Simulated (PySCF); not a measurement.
**C₄H₉B: NMR shifts at several levels of theory**

How much do the NMR shifts of C₄H₉B (`C=CBCC`) depend on the level of theory, and what does each level cost?

The runs use PySCF 2.14.0, with density-fitted response routines of our own; the level of theory stands in each step. All values are computed, except where a source is named. Atoms are numbered from 0 throughout.

## 1. The starting structure

14 atoms, charge 0, multiplicity 1; geometry from: GFN2-xTB. The atoms were then displaced at random by about 0.01 Å, so the start is not that level's minimum.

Bonds of the start (Å): C0–C1 1.37, C1–B2 1.56, B2–C3 1.53, C3–C4 1.53, C0–H5 1.08, C0–H6 1.06, C1–H7 1.09, B2–H8 1.18, C3–H9 1.13, C3–H10 1.11, C4–H11 1.08, C4–H12 1.07, C4–H13 1.10.

## 2. Relaxing the molecule at PBE0-D3(BJ)/def2-SVP

Job settings and geometry (Å):

```
{"job": {"xc": "PBE0", "basis": "def2-SVP", "d3": "d3bj", "grid": 1, "shake": 0.01, "kind": "geom"}, "charge": 0, "multiplicity": 1}
C      2.517010    -0.424400     1.006840
C      1.292670     0.025210     0.602830
B     -0.033060    -0.756700     0.845430
C     -1.372480    -0.301400     0.264550
C     -1.436540     0.922040    -0.647350
H      3.405480     0.152770     0.812750
H      2.620560    -1.333210     1.533330
H      1.286700     0.980080     0.067550
H      0.021400    -1.723270     1.527210
H     -2.090910    -0.138140     1.119100
H     -1.855250    -1.149130    -0.267050
H     -2.440230     1.136620    -0.974510
H     -0.832890     0.785370    -1.520420
H     -1.089610     1.809070    -0.097970
```

Started as:

```
OMP_NUM_THREADS=1 python probes_run.py task.json out
```

The driver reads the jobs from task.json and runs them one after another.

Output:

```text
step   0  E = -182.29775667  max force = 0.035782
step   1  E = -182.30298902  max force = 0.006605
step   2  E = -182.30318062  max force = 0.001970
step   3  E = -182.30325578  max force = 0.001465
step   4  E = -182.30327003  max force = 0.000810
step   5  E = -182.30328714  max force = 0.000650
step   6  E = -182.30329221  max force = 0.000116
optimisation converged
```

Run time: 51 s. Hardware: 1 thread of Arm Neoverse N1, shared host; peak memory 0.47 GiB.

Along the way:

```
step  energy from step 0 (eV)  largest force component (eV/Å)
   0                   0.0000                          1.8400
   1                  -0.1424                          0.3396
   2                  -0.1476                          0.1013
   3                  -0.1496                          0.0753
   4                  -0.1500                          0.0417
   5                  -0.1505                          0.0334
   6                  -0.1506                          0.0060
```

Distances of close pairs at the start and the end, largest changes first:

| bond | before (Å) | after (Å) | change (Å) |
| --- | --- | --- | --- |
| C0–H6 | 1.055 | 1.096 | +0.041 |
| B2–C3 | 1.529 | 1.566 | +0.037 |
| B2–H8 | 1.184 | 1.217 | +0.033 |
| C4–H12 | 1.070 | 1.102 | +0.032 |
| C4–H11 | 1.077 | 1.101 | +0.024 |
| C0–C1 | 1.365 | 1.345 | -0.020 |
| C0–H5 | 1.077 | 1.097 | +0.019 |
| C3–H9 | 1.128 | 1.110 | -0.019 |

The final coordinates are the input of the step that follows.

| at the end point | value |
| --- | --- |
| rotational constants (GHz, main isotopes) | 13.080, 2.440, 2.109 |
| dipole moment (D) | 0.61 |

## 3. NMR shieldings: PBE0/pcSseg-1

Job settings and geometry (Å):

```
{"job": {"kind": "nmr", "xc": "PBE0", "basis": "pcSseg-1", "pop": false}, "charge": 0, "multiplicity": 1}
C      2.475479    -0.322952     1.157463
C      1.325050     0.064899     0.578406
B      0.016083    -0.739778     0.781334
C     -1.381940    -0.339033     0.200133
C     -1.476775     0.895297    -0.687109
H      3.416987     0.227846     1.045452
H      2.511520    -1.224589     1.779513
H      1.346682     0.976112    -0.033678
H      0.088735    -1.749677     1.456316
H     -2.050869    -0.244733     1.080544
H     -1.789222    -1.232584    -0.312876
H     -2.506105     1.088365    -1.027365
H     -0.850208     0.793112    -1.587529
H     -1.133881     1.799162    -0.158857
```

Method: GIAO PBE0/pcSseg-1 NMR shielding, non-relativistic, gas phase.

Output:

```text
coarse grid: 11016 points
cycle   1  E = -182.3275221063  dE =  1.983e-01  |g| = 3.998e-01  |ddm| = 3.060e+00
cycle   2  E = -182.3121170061  dE =  1.541e-02  |g| = 4.723e-01  |ddm| = 7.716e-01
cycle   3  E = -182.3718325348  dE = -5.972e-02  |g| = 8.313e-02  |ddm| = 4.604e-01
cycle   4  E = -182.3734643202  dE = -1.632e-03  |g| = 2.898e-02  |ddm| = 7.774e-02
cycle   5  E = -182.3736793390  dE = -2.150e-04  |g| = 5.724e-03  |ddm| = 2.327e-02
cycle   6  E = -182.3736879992  dE = -8.660e-06  |g| = 1.413e-03  |ddm| = 6.331e-03
final grid: 104392 points
cycle   7  E = -182.4023694744  dE = -2.304e-05  |g| = 7.386e-03  |ddm| = 2.180e-02
cycle   8  E = -182.4023656540  dE =  3.820e-06  |g| = 8.404e-03  |ddm| = 1.242e-02
cycle   9  E = -182.4023839089  dE = -1.825e-05  |g| = 3.827e-04  |ddm| = 6.458e-03
cycle  10  E = -182.4023839404  dE = -3.150e-08  |g| = 1.799e-04  |ddm| = 4.573e-04
cycle  11  E = -182.4023839482  dE = -7.792e-09  |g| = 6.468e-05  |ddm| = 1.780e-04
cycle  12  E = -182.4023839492  dE = -1.026e-09  |g| = 1.610e-05  |ddm| = 5.570e-05
cycle  13  E = -182.4023839493  dE = -6.696e-11  |g| = 2.731e-06  |ddm| = 1.553e-05
converged SCF energy = -182.4023839493

GIAO shielding tensors (ppm)
atom      isotropic    diamagn.    paramagn.     s11        s22        s33       span
  0 C       21.942     253.496    -231.554   -100.304     14.767    151.364    251.667
  1 C       35.280     258.072    -222.792    -93.420     16.584    182.676    276.096
  2 B       24.166     191.266    -167.099    -43.788      9.344    106.943    150.731
  3 C      159.948     250.852     -90.904    129.795    171.089    178.961     49.166
  4 C      173.811     247.163     -73.352    167.239    170.956    183.236     15.997
  5 H       24.237      28.586      -4.349     20.952     24.256     27.504      6.552
  6 H       24.544      29.661      -5.116     20.928     24.660     28.046      7.118
  7 H       23.990      33.316      -9.325     18.758     23.754     29.459     10.701
  8 H       24.580      30.649      -6.070     19.929     26.199     27.611      7.681
  9 H       29.822      29.624       0.199     25.140     28.784     35.542     10.402
 10 H       29.629      30.125      -0.495     24.925     28.656     35.307     10.382
 11 H       30.139      28.364       1.775     25.232     28.429     36.757     11.525
 12 H       30.130      31.055      -0.925     26.668     27.927     35.794      9.126
 13 H       30.075      30.721      -0.647     26.481     28.064     35.680      9.199
```

It took 17 s on 1 thread of Arm Neoverse N1, shared host; peak memory 0.63 GiB.

Shifts follow as δ = σ(reference) − σ, with reference shieldings (ppm) from runs at the same level and on the same kind of geometry: 1H TMS 31.27, 13C TMS 184.4, 11B BF3·OEt2 100.7. The references are single molecules in the gas phase. Atoms listed in one row are averaged.

| atoms | environment | σ (ppm) | δ (ppm) | δ scaled to CDCl3 |
| --- | --- | --- | --- | --- |
| C0 | terminal =CH2 carbon | 21.9 | 162.5 | 157.2 |
| C1 | alkene CH | 35.3 | 149.1 | 144.3 |
| C3 | sp3 CH2 bonded to B | 159.9 | 24.5 | 23.2 |
| C4 | methyl carbon | 173.8 | 10.6 | 9.8 |
| H7 | hydrogen on an alkene CH | 23.99 | 7.28 | 7.11 |
| H5 | hydrogen on a terminal =CH2 carbon | 24.24 | 7.03 | 6.88 |
| H6 | hydrogen on a terminal =CH2 carbon | 24.54 | 6.72 | 6.59 |
| H8 | hydrogen on a boron bonded to 2 C | 24.58 | 6.69 | – |
| H9, H10 | hydrogen on an sp3 CH2 bonded to B | 29.73 | 1.54 | 1.68 |
| H11, H12, H13 | hydrogen on a methyl carbon | 30.11 | 1.15 | 1.31 |
| B2 | boron bonded to 2 C, H | 24.2 | 76.6 | – |

The scaled column applies a straight-line fit of computed shieldings to shifts measured in CDCl3 (root-mean-square error 0.21 ppm for H, 2.0 ppm for C).

## 4. Shielding tensors: mPW1PW91/pcSseg-1

Same as in step 3 but for these lines:

```diff
@@ -1,2 +1,2 @@
-{"job": {"kind": "nmr", "xc": "PBE0", "basis": "pcSseg-1", "pop": false}, "charge": 0, "multiplicity": 1}
+{"job": {"kind": "nmr", "xc": "mPW1PW91", "basis": "pcSseg-1", "pop": false}, "charge": 0, "multiplicity": 1}
 C      2.475479    -0.322952     1.157463
```

With the program's defaults for keys left out, this is: GIAO mPW1PW91/pcSseg-1 NMR shielding, non-relativistic, gas phase.

Output:

```text
coarse grid: 11016 points
cycle   1  E = -182.5206847586  dE =  1.972e-01  |g| = 4.016e-01  |ddm| = 3.063e+00
cycle   2  E = -182.5061163153  dE =  1.457e-02  |g| = 4.705e-01  |ddm| = 7.703e-01
cycle   3  E = -182.5653342904  dE = -5.922e-02  |g| = 8.281e-02  |ddm| = 4.584e-01
cycle   4  E = -182.5669462053  dE = -1.612e-03  |g| = 2.961e-02  |ddm| = 7.827e-02
cycle   5  E = -182.5671719190  dE = -2.257e-04  |g| = 5.712e-03  |ddm| = 2.369e-02
cycle   6  E = -182.5671805238  dE = -8.605e-06  |g| = 1.426e-03  |ddm| = 6.334e-03
final grid: 104392 points
cycle   7  E = -182.5968607437  dE = -2.412e-05  |g| = 5.334e-03  |ddm| = 2.101e-02
cycle   8  E = -182.5968586996  dE =  2.044e-06  |g| = 6.105e-03  |ddm| = 9.092e-03
cycle   9  E = -182.5968683021  dE = -9.602e-06  |g| = 2.936e-04  |ddm| = 4.678e-03
cycle  10  E = -182.5968683171  dE = -1.506e-08  |g| = 1.783e-04  |ddm| = 3.694e-04
cycle  11  E = -182.5968683250  dE = -7.846e-09  |g| = 5.683e-05  |ddm| = 1.701e-04
cycle  12  E = -182.5968683258  dE = -8.064e-10  |g| = 1.335e-05  |ddm| = 4.942e-05
converged SCF energy = -182.5968683258

GIAO shielding tensors (ppm)
atom      isotropic    diamagn.    paramagn.     s11        s22        s33       span
  0 C       21.318     253.411    -232.093   -101.457     14.854    150.556    252.013
  1 C       34.754     258.306    -223.552    -94.039     16.466    181.834    275.873
  2 B       24.756     191.237    -166.481    -42.693     10.064    106.896    149.589
  3 C      159.383     250.974     -91.591    129.587    170.393    178.168     48.581
  4 C      172.733     247.146     -74.413    166.214    169.948    182.038     15.823
  5 H       24.318      28.623      -4.305     21.031     24.334     27.589      6.558
  6 H       24.615      29.693      -5.078     20.994     24.726     28.125      7.131
  7 H       24.090      33.429      -9.339     18.883     23.838     29.547     10.664
  8 H       24.682      30.726      -6.043     20.088     26.265     27.694      7.607
  9 H       29.896      29.685       0.211     25.245     28.853     35.589     10.343
 10 H       29.706      30.198      -0.492     25.032     28.727     35.359     10.327
 11 H       30.191      28.383       1.808     25.324     28.484     36.765     11.440
 12 H       30.183      31.134      -0.951     26.741     28.004     35.803      9.062
 13 H       30.128      30.790      -0.662     26.553     28.141     35.690      9.137
```

Run time: 17 s. Hardware: 1 thread of Arm Neoverse N1, shared host; peak memory 0.63 GiB.

In short: δ C0 162.2, C1 148.8, C3 24.2, C4 10.8, H7 7.23, H5 7.00 ppm.

## 5. Shielding tensors: WP04/pcSseg-1

Same as in step 4 but for these lines:

```diff
@@ -1,2 +1,2 @@
-{"job": {"kind": "nmr", "xc": "mPW1PW91", "basis": "pcSseg-1", "pop": false}, "charge": 0, "multiplicity": 1}
+{"job": {"kind": "nmr", "xc": "WP04", "basis": "pcSseg-1", "pop": false}, "charge": 0, "multiplicity": 1}
 C      2.475479    -0.322952     1.157463
```

With the program's defaults for keys left out, this is: GIAO WP04/pcSseg-1 NMR shielding, non-relativistic, gas phase.

Output:

```text
coarse grid: 11016 points
cycle   1  E = -187.4603938485  dE =  1.066e-01  |g| = 6.394e-01  |ddm| = 3.176e+00
cycle   2  E = -187.3933980624  dE =  6.700e-02  |g| = 8.012e-01  |ddm| = 1.207e+00
cycle   3  E = -187.5675954335  dE = -1.742e-01  |g| = 1.317e-01  |ddm| = 7.702e-01
cycle   4  E = -187.5716294058  dE = -4.034e-03  |g| = 5.325e-02  |ddm| = 1.291e-01
cycle   5  E = -187.5723808495  dE = -7.514e-04  |g| = 9.979e-03  |ddm| = 4.172e-02
cycle   6  E = -187.5724060883  dE = -2.524e-05  |g| = 3.106e-03  |ddm| = 1.079e-02
cycle   7  E = -187.5724086295  dE = -2.541e-06  |g| = 5.038e-04  |ddm| = 2.866e-03
final grid: 104392 points
cycle   8  E = -187.6159356177  dE = -4.318e-05  |g| = 8.112e-03  |ddm| = 2.828e-02
cycle   9  E = -187.6159263600  dE =  9.258e-06  |g| = 1.007e-02  |ddm| = 1.376e-02
cycle  10  E = -187.6159531109  dE = -2.675e-05  |g| = 4.954e-04  |ddm| = 7.628e-03
cycle  11  E = -187.6159531408  dE = -2.994e-08  |g| = 3.761e-04  |ddm| = 6.637e-04
cycle  12  E = -187.6159531776  dE = -3.680e-08  |g| = 1.077e-04  |ddm| = 3.278e-04
cycle  13  E = -187.6159531805  dE = -2.937e-09  |g| = 2.311e-05  |ddm| = 9.014e-05
cycle  14  E = -187.6159531807  dE = -1.372e-10  |g| = 4.668e-06  |ddm| = 2.217e-05
converged SCF energy = -187.6159531807

GIAO shielding tensors (ppm)
atom      isotropic    diamagn.    paramagn.     s11        s22        s33       span
  0 C       14.622     254.158    -239.536   -109.095     12.441    140.520    249.616
  1 C       26.633     258.934    -232.302   -100.665     11.345    169.217    269.882
  2 B       23.177     193.022    -169.845    -39.882      9.819     99.594    139.476
  3 C      149.943     251.931    -101.987    124.431    161.037    164.363     39.932
  4 C      159.485     247.906     -88.421    152.730    156.504    169.220     16.489
  5 H       25.030      28.890      -3.860     21.853     25.007     28.232      6.379
  6 H       25.233      30.118      -4.885     21.770     25.243     28.686      6.916
  7 H       24.889      34.539      -9.649     19.960     24.546     30.161     10.201
  8 H       25.788      31.737      -5.949     21.773     26.995     28.597      6.824
  9 H       30.304      29.896       0.409     26.055     29.237     35.621      9.566
 10 H       30.144      30.626      -0.482     25.859     29.128     35.445      9.587
 11 H       30.504      28.149       2.355     26.117     28.864     36.530     10.413
 12 H       30.486      32.227      -1.741     27.308     28.511     35.638      8.330
 13 H       30.439      31.659      -1.220     27.127     28.643     35.546      8.419
```

It took 17 s on 1 thread of Arm Neoverse N1, shared host; peak memory 0.63 GiB.

Key values: δ C0 157.8, C1 145.8, C3 22.5, C4 13.0, H7 6.67, H5 6.53 ppm.

## 6. Shielding tensors: B97-2/pcSseg-1

Same as in step 5 but for these lines:

```diff
@@ -1,2 +1,2 @@
-{"job": {"kind": "nmr", "xc": "WP04", "basis": "pcSseg-1", "pop": false}, "charge": 0, "multiplicity": 1}
+{"job": {"kind": "nmr", "xc": "B97-2", "basis": "pcSseg-1", "pop": false}, "charge": 0, "multiplicity": 1}
 C      2.475479    -0.322952     1.157463
```

Method: GIAO B97-2/pcSseg-1 NMR shielding, non-relativistic, gas phase.

Output:

```text
coarse grid: 11016 points
cycle   1  E = -182.5074950142  dE =  1.712e-01  |g| = 4.061e-01  |ddm| = 3.075e+00
cycle   2  E = -182.4879550053  dE =  1.954e-02  |g| = 4.922e-01  |ddm| = 8.074e-01
cycle   3  E = -182.5533817980  dE = -6.543e-02  |g| = 8.911e-02  |ddm| = 4.881e-01
cycle   4  E = -182.5553275348  dE = -1.946e-03  |g| = 2.907e-02  |ddm| = 8.396e-02
cycle   5  E = -182.5555483804  dE = -2.208e-04  |g| = 5.865e-03  |ddm| = 2.406e-02
cycle   6  E = -182.5555573841  dE = -9.004e-06  |g| = 1.581e-03  |ddm| = 6.640e-03
final grid: 104392 points
cycle   7  E = -182.5768699771  dE = -3.836e-05  |g| = 2.150e-03  |ddm| = 2.310e-02
cycle   8  E = -182.5768696729  dE =  3.042e-07  |g| = 2.448e-03  |ddm| = 4.250e-03
cycle   9  E = -182.5768712547  dE = -1.582e-06  |g| = 1.592e-04  |ddm| = 2.069e-03
cycle  10  E = -182.5768712589  dE = -4.203e-09  |g| = 9.897e-05  |ddm| = 2.017e-04
cycle  11  E = -182.5768712612  dE = -2.281e-09  |g| = 4.310e-05  |ddm| = 1.072e-04
cycle  12  E = -182.5768712617  dE = -4.892e-10  |g| = 8.621e-06  |ddm| = 3.587e-05
converged SCF energy = -182.5768712617

GIAO shielding tensors (ppm)
atom      isotropic    diamagn.    paramagn.     s11        s22        s33       span
  0 C       25.559     253.370    -227.811    -93.788     19.862    150.604    244.392
  1 C       38.791     257.950    -219.159    -86.484     21.530    181.327    267.811
  2 B       28.953     191.669    -162.716    -35.839     15.698    107.000    142.839
  3 C      160.075     250.709     -90.634    131.713    171.067    177.447     45.734
  4 C      172.354     246.997     -74.642    165.777    169.440    181.846     16.070
  5 H       24.440      28.710      -4.270     21.242     24.436     27.642      6.401
  6 H       24.729      29.810      -5.081     21.182     24.819     28.186      7.004
  7 H       24.228      33.540      -9.312     19.172     23.966     29.547     10.375
  8 H       24.884      30.918      -6.033     20.476     26.398     27.779      7.304
  9 H       29.958      29.698       0.260     25.375     28.902     35.597     10.222
 10 H       29.774      30.229      -0.455     25.162     28.783     35.377     10.216
 11 H       30.241      28.374       1.866     25.440     28.551     36.730     11.291
 12 H       30.236      31.261      -1.025     26.831     28.096     35.781      8.950
 13 H       30.182      30.894      -0.712     26.645     28.231     35.669      9.025
```

Wall time 16 s (1 thread of Arm Neoverse N1, shared host); peak memory 0.63 GiB.

In short: δ C0 158.1, C1 144.9, C3 23.6, C4 11.3, H7 7.15, H5 6.93 ppm.

## 7. Nuclear shieldings: BHandHLYP/pcSseg-1

Same as in step 6 but for these lines:

```diff
@@ -1,2 +1,2 @@
-{"job": {"kind": "nmr", "xc": "B97-2", "basis": "pcSseg-1", "pop": false}, "charge": 0, "multiplicity": 1}
+{"job": {"kind": "nmr", "xc": "BHandHLYP", "basis": "pcSseg-1", "pop": false}, "charge": 0, "multiplicity": 1}
 C      2.475479    -0.322952     1.157463
```

Method: GIAO BHandHLYP/pcSseg-1 NMR shielding, non-relativistic, gas phase.

Output:

```text
coarse grid: 11016 points
cycle   1  E = -182.4653697434  dE =  3.266e-01  |g| = 3.192e-01  |ddm| = 3.013e+00
cycle   2  E = -182.4815808630  dE = -1.621e-02  |g| = 2.439e-01  |ddm| = 4.775e-01
cycle   3  E = -182.4966621258  dE = -1.508e-02  |g| = 5.678e-02  |ddm| = 2.424e-01
cycle   4  E = -182.4973624873  dE = -7.004e-04  |g| = 2.743e-02  |ddm| = 5.725e-02
cycle   5  E = -182.4975524530  dE = -1.900e-04  |g| = 2.390e-03  |ddm| = 1.987e-02
cycle   6  E = -182.4975541054  dE = -1.652e-06  |g| = 7.354e-04  |ddm| = 2.791e-03
final grid: 104392 points
cycle   7  E = -182.5234838561  dE = -1.350e-05  |g| = 3.126e-03  |ddm| = 1.226e-02
cycle   8  E = -182.5234846166  dE = -7.604e-07  |g| = 2.667e-03  |ddm| = 4.170e-03
cycle   9  E = -182.5234864161  dE = -1.800e-06  |g| = 1.279e-04  |ddm| = 1.902e-03
cycle  10  E = -182.5234864186  dE = -2.459e-09  |g| = 1.116e-04  |ddm| = 1.796e-04
cycle  11  E = -182.5234864217  dE = -3.093e-09  |g| = 1.514e-05  |ddm| = 9.040e-05
cycle  12  E = -182.5234864217  dE = -7.776e-11  |g| = 7.371e-06  |ddm| = 1.799e-05
converged SCF energy = -182.5234864217

GIAO shielding tensors (ppm)
atom      isotropic    diamagn.    paramagn.     s11        s22        s33       span
  0 C       20.939     253.273    -232.335   -110.598     21.410    152.004    262.602
  1 C       34.842     258.159    -223.317    -99.927     21.795    182.658    282.585
  2 B       27.809     190.791    -162.982    -37.507     13.809    107.125    144.631
  3 C      161.692     249.789     -88.097    133.357    172.408    179.310     45.954
  4 C      173.100     246.016     -72.916    166.842    170.683    181.774     14.932
  5 H       24.567      28.675      -4.108     21.263     24.403     28.035      6.772
  6 H       24.818      29.802      -4.984     21.149     24.737     28.567      7.418
  7 H       24.388      33.527      -9.139     19.338     23.854     29.972     10.634
  8 H       25.053      30.992      -5.940     20.866     26.300     27.992      7.126
  9 H       30.163      29.786       0.377     25.485     29.043     35.961     10.477
 10 H       29.976      30.295      -0.319     25.257     28.917     35.754     10.497
 11 H       30.289      28.423       1.866     25.383     28.531     36.953     11.570
 12 H       30.314      31.167      -0.853     26.819     28.124     35.999      9.180
 13 H       30.261      30.824      -0.562     26.632     28.265     35.887      9.255
```

It took 16 s on 1 thread of Arm Neoverse N1, shared host; peak memory 0.63 GiB.

Key values: δ C0 163.0, C1 149.1, C3 22.3, C4 10.9, H7 7.06, H5 6.88 ppm.

(Continued in part 2 of 2.)
